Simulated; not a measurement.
This session for a rigid scan of one bond length of FGaHS, SMILES [F][Ga][SH] with the DFT code, driven from Python holds a mistake.

The cells in order, each with its output:

In [1]:
```python
import dft as az
import numpy as np

SETTINGS = {
    'basis': 'def2-SVP',
    'functional': 'CAM-B3LYP',
}

GEOMETRY = '''
F     0.22920   -0.19350    1.78790
Ga   -1.03860    0.35800    0.79770
S    -0.23380    0.21770   -1.39480
H     3.03894   -1.20687   -3.36785
'''
```

In [2]:
```python
fgahs = az.Crystal.molecule()
for line in GEOMETRY.strip().splitlines():
    symbol, *xyz = line.split()
    fgahs = fgahs.atom(symbol, [float(v) for v in xyz])
```

In [3]:
```python
symbols = [site.symbol for site in fgahs.cartesian_sites]
start = np.array([site.position_ang for site in fgahs.cartesian_sites])
axis = (start[0] - start[1]) / np.linalg.norm(start[0] - start[1])
moving = [0]
lengths, energies = [1.497, 1.565, 1.633, 1.701, 1.769, 1.837, 1.905, 2.007], []
for length in lengths:
    xyz = start.copy()
    xyz[moving] += (length - np.linalg.norm(start[0] - start[1])) * axis
    point = az.Crystal.molecule()
    for symbol, place in zip(symbols, xyz):
        point = point.atom(symbol, place.tolist())
    setup = (
        point.calculation()
        .basis(gaussian=SETTINGS['basis'])
        .functional(SETTINGS['functional'])
        .spin('collinear', total=1)
    )
    summary = setup.run().report
    energies.append(summary['free_energy_ev'])
    print(f'r = {length:6.3f} A  E = {energies[-1]:.5f} eV  <S^2> = {abs(summary["mean_field"]["state"]["spin_squared"]):.3f}')
```
```text
r =  1.497 A  E = -65932.79201 eV  <S^2> = 1.618
r =  1.565 A  E = -65933.56543 eV  <S^2> = 1.758
r =  1.633 A  E = -65934.01399 eV  <S^2> = 1.758
r =  1.701 A  E = -65934.22722 eV  <S^2> = 1.758
r =  1.769 A  E = -65934.27454 eV  <S^2> = 1.759
r =  1.837 A  E = -65934.20637 eV  <S^2> = 1.759
r =  1.905 A  E = -65934.05907 eV  <S^2> = 1.759
r =  2.007 A  E = -65933.74566 eV  <S^2> = 1.760
```

In [4]:
```python
# quartic fit about the minimum
fit = np.polynomial.Polynomial.fit(lengths, np.array(energies) - min(energies), 4).convert()
roots = [r.real for r in fit.deriv().roots() if abs(r.imag) < 1e-9 and fit.deriv(2)(r.real) > 0]
r_e = min(roots, key=lambda r: abs(r - lengths[int(np.argmin(energies))]))
print(f'minimum of the fit at {r_e:.4f} A, force constant {fit.deriv(2)(r_e):.2f} eV/A^2')
```
```text
minimum of the fit at 1.7578 A, force constant 26.13 eV/A^2
```

The session ran to its end, but the result can't be trusted. Why?

The fault: one atom is pulled far from the rest. The change:

```diff
--- before
+++ after
@@
 S    -0.23380    0.21770   -1.39480
-H     3.03894   -1.20687   -3.36785
+H     1.09880   -0.44250   -1.21110
 '''
```

The cells in order, each with its output:

```python
import dft as az
import numpy as np

SETTINGS = {
    'basis': 'def2-SVP',
    'functional': 'CAM-B3LYP',
}

GEOMETRY = '''
F     0.22920   -0.19350    1.78790
Ga   -1.03860    0.35800    0.79770
S    -0.23380    0.21770   -1.39480
H     1.09880   -0.44250   -1.21110
'''
```

```python
fgahs = az.Crystal.molecule()
for line in GEOMETRY.strip().splitlines():
    symbol, *xyz = line.split()
    fgahs = fgahs.atom(symbol, [float(v) for v in xyz])
```

```python
symbols = [site.symbol for site in fgahs.cartesian_sites]
start = np.array([site.position_ang for site in fgahs.cartesian_sites])
axis = (start[0] - start[1]) / np.linalg.norm(start[0] - start[1])
moving = [0]
lengths, energies = [1.497, 1.565, 1.633, 1.701, 1.769, 1.837, 1.905, 2.007], []
for length in lengths:
    xyz = start.copy()
    xyz[moving] += (length - np.linalg.norm(start[0] - start[1])) * axis
    point = az.Crystal.molecule()
    for symbol, place in zip(symbols, xyz):
        point = point.atom(symbol, place.tolist())
    setup = (
        point.calculation()
        .basis(gaussian=SETTINGS['basis'])
        .functional(SETTINGS['functional'])
        .spin('collinear', total=1)
    )
    summary = setup.run().report
    energies.append(summary['free_energy_ev'])
    print(f'r = {length:6.3f} A  E = {energies[-1]:.5f} eV  <S^2> = {abs(summary["mean_field"]["state"]["spin_squared"]):.3f}')
```

    r =  1.497 A  E = -65936.37602 eV  <S^2> = 0.755
    r =  1.565 A  E = -65937.15708 eV  <S^2> = 0.756
    r =  1.633 A  E = -65937.60718 eV  <S^2> = 0.756
    r =  1.701 A  E = -65937.82207 eV  <S^2> = 0.756
    r =  1.769 A  E = -65937.87114 eV  <S^2> = 0.757
    r =  1.837 A  E = -65937.80478 eV  <S^2> = 0.757
    r =  1.905 A  E = -65937.65933 eV  <S^2> = 0.757
    r =  2.007 A  E = -65937.34869 eV  <S^2> = 0.758

```python
# quartic fit about the minimum
fit = np.polynomial.Polynomial.fit(lengths, np.array(energies) - min(energies), 4).convert()
roots = [r.real for r in fit.deriv().roots() if abs(r.imag) < 1e-9 and fit.deriv(2)(r.real) > 0]
r_e = min(roots, key=lambda r: abs(r - lengths[int(np.argmin(energies))]))
print(f'minimum of the fit at {r_e:.4f} A, force constant {fit.deriv(2)(r_e):.2f} eV/A^2')
```

    minimum of the fit at 1.7586 A, force constant 25.85 eV/A^2

Notes:
- Total energies depend on the basis set; only differences at equal settings carry meaning.
- The rest of the molecule is held rigid at a force-field or estimated start geometry, and the basis set is modest; single-reference methods fail as a bond breaks.
- The run takes the species as open-shell (spin multiplicity 2), which needn't be its ground state.
- It ran for 27 s on 1 thread of Arm Neoverse V2 (shared host), peak memory 0.27 GiB.
